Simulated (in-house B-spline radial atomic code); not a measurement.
**Ds²³⁺: excited configurations in jj coupling**

Aim: the energies of several excited configurations of Ds²³⁺ above a reference configuration, each from its own self-consistent run.

Method: Dirac-Hartree-Fock, average of configuration, Fermi nucleus, basis-set limit. Code: in-house B-spline radial atomic code version 1.

## (1) The atom as given

* element: darmstadtium (Z = 110)
* charge: +23
* electrons: 87
* configuration: 1s2 2s2 2p6 3s2 3p6 3d10 4s2 4p6 4d10 4f14 5s2 5p6 5d10 5f-6 5f+1 6s2
* Hamiltonian: Dirac-Coulomb
* nucleus: Fermi, rms radius 6.052 fm

In configurations, a minus sign after the shell means j = l − 1/2 and a plus sign j = l + 1/2; the count of electrons follows.

The configuration is taken from the isoelectronic series, and need not be the lowest at this charge.

Settings, as recorded:

```ini
Z = 110
electrons = 87.0
configuration = 1s2 2s2 2p6 3s2 3p6 3d10 4s2 4p6 4d10 4f14 5s2 5p6 5d10 5f-6 5f+1 6s2
hamiltonian = dirac
method = hf
spin_polarised = False
nucleus = fermi
rms_radius = 6.0522139476378785
mass_number = 282
atomic_mass = 282.166174
speed_of_light = 137.035999084
```

This reference run was done before. Its total energy is -44843.693717 hartree, and its levels are (the highest eight at most):

```csv
orbital,occupation,energy (eV),<r> (bohr)
5s1/2,2,-1277.83,0.4675
5p1/2,2,-1170.19,0.4764
5p3/2,4,-967.40,0.5494
5d3/2,4,-809.91,0.5738
5d5/2,6,-767.93,0.5949
6s1/2,2,-591.16,0.8587
5f5/2,6,-578.97,0.6455
5f7/2,1,-568.93,0.6564
```

## (2) Run with 1s2 2s2 2p6 3s2 3p6 3d10 4s2 4p6 4d10 4f14 5s2 5p6 5d-3 5d+6 5f-5 5f+2 6s2 9f-1

Settings, as recorded:

```ini
Z = 110
electrons = 87.0
configuration = 1s2 2s2 2p6 3s2 3p6 3d10 4s2 4p6 4d10 4f14 5s2 5p6 5d-3 5d+6 5f-5 5f+2 6s2 9f-1
hamiltonian = dirac
method = hf
spin_polarised = False
nucleus = fermi
rms_radius = 6.0522139476378785
mass_number = 282
atomic_mass = 282.166174
speed_of_light = 137.035999084
```

The program writes no log. Results of the run, from its result record (rounded, main fields):

```text
{
  "status": "converged",
  "iterations": 9,
  "energy [hartree]": {"total": -44818.3583196, "kinetic": 62702.2431506, "nuclear": -121069.391285, "coulomb": 14173.2334013, "exact_exchange": -624.443586515},
  "breit [hartree]": {"gaunt": 82.42639, "retardation": -8.383227, "frequency_dependence": -2.351473},
  "qed [hartree]": {"self_energy": 78.65387, "uehling": -27.08682, "wichmann_kroll": 1.694054},
  "recoil [hartree]": 0.04330211,
  "total_with_corrections [hartree]": -44693.3622223,
  "orbitals [hartree, bohr; first row names the columns]": [
    ["name", "occ", "eps", "<r>"],
    ["1s1/2", 2.0, -6755.7289, 0.010168],
    ["2s1/2", 2.0, -1386.187, 0.041706],
    ["2p1/2", 2.0, -1347.3471, 0.032587],
    ["2p3/2", 4.0, -987.54712, 0.045579],
    ["3s1/2", 2.0, -389.19158, 0.1102],
    ["3p1/2", 2.0, -370.8051, 0.10216],
    ["3p3/2", 4.0, -283.48496, 0.12521],
    ["3d3/2", 4.0, -255.29923, 0.10698],
    ["3d5/2", 6.0, -240.06052, 0.11329],
    ["4s1/2", 2.0, -127.11319, 0.2364],
    ["4p1/2", 2.0, -118.19124, 0.23225],
    ["4p3/2", 4.0, -93.180578, 0.27336],
    ["4d3/2", 4.0, -79.375447, 0.26536],
    ["4d5/2", 6.0, -75.236811, 0.27606],
    ["4f5/2", 6.0, -57.206169, 0.25564],
    ["4f7/2", 8.0, -55.922975, 0.26102],
    ["5s1/2", 2.0, -48.052215, 0.46617],
    ["5p1/2", 2.0, -43.962441, 0.47435],
    ["5p3/2", 4.0, -36.608873, 0.54702],
    ["5d3/2", 3.0, -30.697297, 0.56983],
    ["5d5/2", 6.0, -29.294165, 0.59081],
    ["5f5/2", 5.0, -22.150013, 0.63824],
    ["5f7/2", 2.0, -21.899067, 0.64776],
    ["6s1/2", 2.0, -22.501617, 0.85006],
    ["9f5/2", 1.0, -4.6131723, 3.6743]
  ],
  "sum_r [bohr^k]": {"-1": 1101.371, "1": 29.93961, "2": 28.5891},
  "energy_minus_base [hartree]": 25.3353973,
  "energy_minus_base_with_corrections [hartree]": 25.3015478
}
```

Run time: 1.4 s. Hardware: 1 thread, shared host.

energy_minus_base is the energy less that of the reference run.

## (3) Configuration 1s2 2s2 2p6 3s2 3p6 3d10 4s2 4p6 4d10 4f-5 4f+8 5s2 5p6 5d10 5f-1 5f+6 5g-1 6s2

Settings, as recorded:

```ini
Z = 110
electrons = 87.0
configuration = 1s2 2s2 2p6 3s2 3p6 3d10 4s2 4p6 4d10 4f-5 4f+8 5s2 5p6 5d10 5f-1 5f+6 5g-1 6s2
hamiltonian = dirac
method = hf
spin_polarised = False
nucleus = fermi
rms_radius = 6.0522139476378785
mass_number = 282
atomic_mass = 282.166174
speed_of_light = 137.035999084
```

Results of the run:

```text
{
  "status": "converged",
  "iterations": 9,
  "energy [hartree]": {"total": -44800.9482094, "kinetic": 62688.6439316, "nuclear": -121040.66082, "coulomb": 14173.5170545, "exact_exchange": -622.448375145},
  "breit [hartree]": {"gaunt": 82.40112, "retardation": -8.387048, "frequency_dependence": -2.353594},
  "qed [hartree]": {"self_energy": 78.66983, "uehling": -27.08916, "wichmann_kroll": 1.694204},
  "recoil [hartree]": 0.04331872,
  "total_with_corrections [hartree]": -44675.9695407,
  "orbitals [hartree, bohr; first row names the columns]": [
    ["name", "occ", "eps", "<r>"],
    ["1s1/2", 2.0, -6756.0164, 0.010168],
    ["2s1/2", 2.0, -1386.5772, 0.041709],
    ["2p1/2", 2.0, -1347.7168, 0.032589],
    ["2p3/2", 4.0, -987.94992, 0.045583],
    ["3s1/2", 2.0, -389.68991, 0.11019],
    ["3p1/2", 2.0, -371.22442, 0.10214],
    ["3p3/2", 4.0, -284.00115, 0.12517],
    ["3d3/2", 4.0, -255.62621, 0.10689],
    ["3d5/2", 6.0, -240.63961, 0.11327],
    ["4s1/2", 2.0, -127.22509, 0.23591],
    ["4p1/2", 2.0, -118.24584, 0.23171],
    ["4p3/2", 4.0, -93.162064, 0.27255],
    ["4d3/2", 4.0, -79.249183, 0.26399],
    ["4d5/2", 6.0, -75.231892, 0.27499],
    ["4f5/2", 5.0, -57.173027, 0.25427],
    ["4f7/2", 8.0, -56.09482, 0.25912],
    ["5s1/2", 2.0, -47.583049, 0.46455],
    ["5p1/2", 2.0, -43.420547, 0.4722],
    ["5p3/2", 4.0, -36.131193, 0.54537],
    ["5d3/2", 4.0, -29.777774, 0.56808],
    ["5d5/2", 6.0, -28.920051, 0.58889],
    ["5f5/2", 1.0, -21.552753, 0.63707],
    ["5f7/2", 6.0, -21.345164, 0.64571],
    ["5g7/2", 1.0, -14.07144, 0.76259],
    ["6s1/2", 2.0, -21.911468, 0.8528]
  ],
  "sum_r [bohr^k]": {"-1": 1101.11, "1": 27.29956, "2": 14.40452},
  "energy_minus_base [hartree]": 42.7455075,
  "energy_minus_base_with_corrections [hartree]": 42.6942294
}
```

It took 1.4 s on 1 thread, shared host.

## (4) Configuration 1s2 2s2 2p6 3s2 3p6 3d10 4s2 4p6 4d10 4f14 5s2 5p6 5d10 5f-4 5f+2 6s2 9d+1

Settings, as recorded:

```ini
Z = 110
electrons = 87.0
configuration = 1s2 2s2 2p6 3s2 3p6 3d10 4s2 4p6 4d10 4f14 5s2 5p6 5d10 5f-4 5f+2 6s2 9d+1
hamiltonian = dirac
method = hf
spin_polarised = False
nucleus = fermi
rms_radius = 6.0522139476378785
mass_number = 282
atomic_mass = 282.166174
speed_of_light = 137.035999084
```

Results of the run:

```text
{
  "status": "converged",
  "iterations": 9,
  "energy [hartree]": {"total": -44827.3381637, "kinetic": 62713.2812772, "nuclear": -121101.04866, "coulomb": 14186.0410856, "exact_exchange": -625.611866849},
  "breit [hartree]": {"gaunt": 82.46087, "retardation": -8.388026, "frequency_dependence": -2.351347},
  "qed [hartree]": {"self_energy": 78.65305, "uehling": -27.08609, "wichmann_kroll": 1.694009},
  "recoil [hartree]": 0.04329475,
  "total_with_corrections [hartree]": -44702.3124002,
  "orbitals [hartree, bohr; first row names the columns]": [
    ["name", "occ", "eps", "<r>"],
    ["1s1/2", 2.0, -6755.4346, 0.010168],
    ["2s1/2", 2.0, -1385.9294, 0.041708],
    ["2p1/2", 2.0, -1347.0867, 0.032588],
    ["2p3/2", 4.0, -987.29188, 0.045581],
    ["3s1/2", 2.0, -389.02788, 0.11021],
    ["3p1/2", 2.0, -370.63038, 0.10217],
    ["3p3/2", 4.0, -283.32922, 0.12521],
    ["3d3/2", 4.0, -255.12875, 0.10698],
    ["3d5/2", 6.0, -239.89874, 0.1133],
    ["4s1/2", 2.0, -126.9763, 0.2364],
    ["4p1/2", 2.0, -118.06596, 0.23223],
    ["4p3/2", 4.0, -93.041768, 0.27339],
    ["4d3/2", 4.0, -79.263108, 0.26502],
    ["4d5/2", 6.0, -75.097019, 0.27611],
    ["4f5/2", 6.0, -57.056257, 0.25576],
    ["4f7/2", 8.0, -55.789197, 0.26106],
    ["5s1/2", 2.0, -47.975659, 0.46651],
    ["5p1/2", 2.0, -43.948755, 0.4749],
    ["5p3/2", 4.0, -36.537419, 0.54743],
    ["5d3/2", 4.0, -30.544505, 0.57067],
    ["5d5/2", 6.0, -29.214679, 0.59145],
    ["5f5/2", 4.0, -22.137878, 0.63858],
    ["5f7/2", 2.0, -21.824381, 0.64897],
    ["6s1/2", 2.0, -22.453395, 0.85074],
    ["9d5/2", 1.0, -5.1901326, 3.3701]
  ],
  "sum_r [bohr^k]": {"-1": 1101.659, "1": 29.58291, "2": 26.04373},
  "energy_minus_base [hartree]": 16.3555532,
  "energy_minus_base_with_corrections [hartree]": 16.3513699
}
```

Run time: 1.4 s. Hardware: 1 thread, shared host.

## (5) 1s2 2s2 2p6 3s2 3p6 3d10 4s2 4p6 4d10 4f14 5s2 5p6 5d-3 5d+6 5f-2 5f+5 6s2 10p-1

Settings, as recorded:

```ini
Z = 110
electrons = 87.0
configuration = 1s2 2s2 2p6 3s2 3p6 3d10 4s2 4p6 4d10 4f14 5s2 5p6 5d-3 5d+6 5f-2 5f+5 6s2 10p-1
hamiltonian = dirac
method = hf
spin_polarised = False
nucleus = fermi
rms_radius = 6.0522139476378785
mass_number = 282
atomic_mass = 282.166174
speed_of_light = 137.035999084
```

Results of the run:

```text
{
  "status": "converged",
  "iterations": 9,
  "energy [hartree]": {"total": -44817.8352681, "kinetic": 62701.4364979, "nuclear": -121062.265192, "coulomb": 14166.9093027, "exact_exchange": -623.915876926},
  "breit [hartree]": {"gaunt": 82.41248, "retardation": -8.383885, "frequency_dependence": -2.351772},
  "qed [hartree]": {"self_energy": 78.65813, "uehling": -27.08745, "wichmann_kroll": 1.694099},
  "recoil [hartree]": 0.04328856,
  "total_with_corrections [hartree]": -44692.8503808,
  "orbitals [hartree, bohr; first row names the columns]": [
    ["name", "occ", "eps", "<r>"],
    ["1s1/2", 2.0, -6755.8009, 0.010168],
    ["2s1/2", 2.0, -1386.2706, 0.041707],
    ["2p1/2", 2.0, -1347.429, 0.032587],
    ["2p3/2", 4.0, -987.63313, 0.04558],
    ["3s1/2", 2.0, -389.27317, 0.1102],
    ["3p1/2", 2.0, -370.85335, 0.10215],
    ["3p3/2", 4.0, -283.5863, 0.12521],
    ["3d3/2", 4.0, -255.30969, 0.10696],
    ["3d5/2", 6.0, -240.19235, 0.1133],
    ["4s1/2", 2.0, -127.18206, 0.23639],
    ["4p1/2", 2.0, -118.24507, 0.23225],
    ["4p3/2", 4.0, -93.252814, 0.27337],
    ["4d3/2", 4.0, -79.421126, 0.26526],
    ["4d5/2", 6.0, -75.317869, 0.27612],
    ["4f5/2", 6.0, -57.18964, 0.25575],
    ["4f7/2", 8.0, -56.050748, 0.26089],
    ["5s1/2", 2.0, -48.106049, 0.46606],
    ["5p1/2", 2.0, -43.899068, 0.47368],
    ["5p3/2", 4.0, -36.723096, 0.54696],
    ["5d3/2", 3.0, -30.47809, 0.56939],
    ["5d5/2", 6.0, -29.51333, 0.59048],
    ["5f5/2", 2.0, -22.120376, 0.6382],
    ["5f7/2", 5.0, -21.99065, 0.64686],
    ["6s1/2", 2.0, -22.532694, 0.8496],
    ["10p1/2", 1.0, -4.6399409, 3.8579]
  ],
  "sum_r [bohr^k]": {"-1": 1101.306, "1": 30.14067, "2": 30.03508},
  "energy_minus_base [hartree]": 25.8584488,
  "energy_minus_base_with_corrections [hartree]": 25.8133893
}
```

Wall time 2.3 s (1 thread, shared host).

## (6) Energies above the reference

| net move | configuration | energy above the reference (eV) | with Breit, QED, recoil (eV) | largest <r> (bohr) |
| --- | --- | --- | --- | --- |
| 2×5f5/2 → 5f7/2, 9d5/2 | 1s2 2s2 2p6 3s2 3p6 3d10 4s2 4p6 4d10 4f14 5s2 5p6 5d10 5f-4 5f+2 6s2 9d+1 | 445.06 | 444.94 | 3.37 |
| 5d3/2, 5f5/2 → 5f7/2, 9f5/2 | 1s2 2s2 2p6 3s2 3p6 3d10 4s2 4p6 4d10 4f14 5s2 5p6 5d-3 5d+6 5f-5 5f+2 6s2 9f-1 | 689.41 | 688.49 | 3.67 |
| 5d3/2, 4×5f5/2 → 10p1/2, 4×5f7/2 | 1s2 2s2 2p6 3s2 3p6 3d10 4s2 4p6 4d10 4f14 5s2 5p6 5d-3 5d+6 5f-2 5f+5 6s2 10p-1 | 703.64 | 702.42 | 3.86 |
| 4f5/2, 5×5f5/2 → 5×5f7/2, 5g7/2 | 1s2 2s2 2p6 3s2 3p6 3d10 4s2 4p6 4d10 4f-5 4f+8 5s2 5p6 5d10 5f-1 5f+6 5g-1 6s2 | 1163.16 | 1161.77 | 0.853 |

**Reading.** At the bottom stands 2×5f5/2 → 5f7/2, 9d5/2 (445.06 eV), at the top 4f5/2, 5×5f5/2 → 5×5f7/2, 5g7/2 (1163.16 eV). Koopmans' estimate of the ionisation threshold is 568.93 eV; 3 configurations exceed it by over 2 % and could autoionise. Two partly filled shells share a symmetry and can mix in the average, which may lower the energy, for: 5d3/2, 5f5/2 → 5f7/2, 9f5/2; 4f5/2, 5×5f5/2 → 5×5f7/2, 5g7/2. These are averages over configurations, without correlation, not spectroscopic levels.
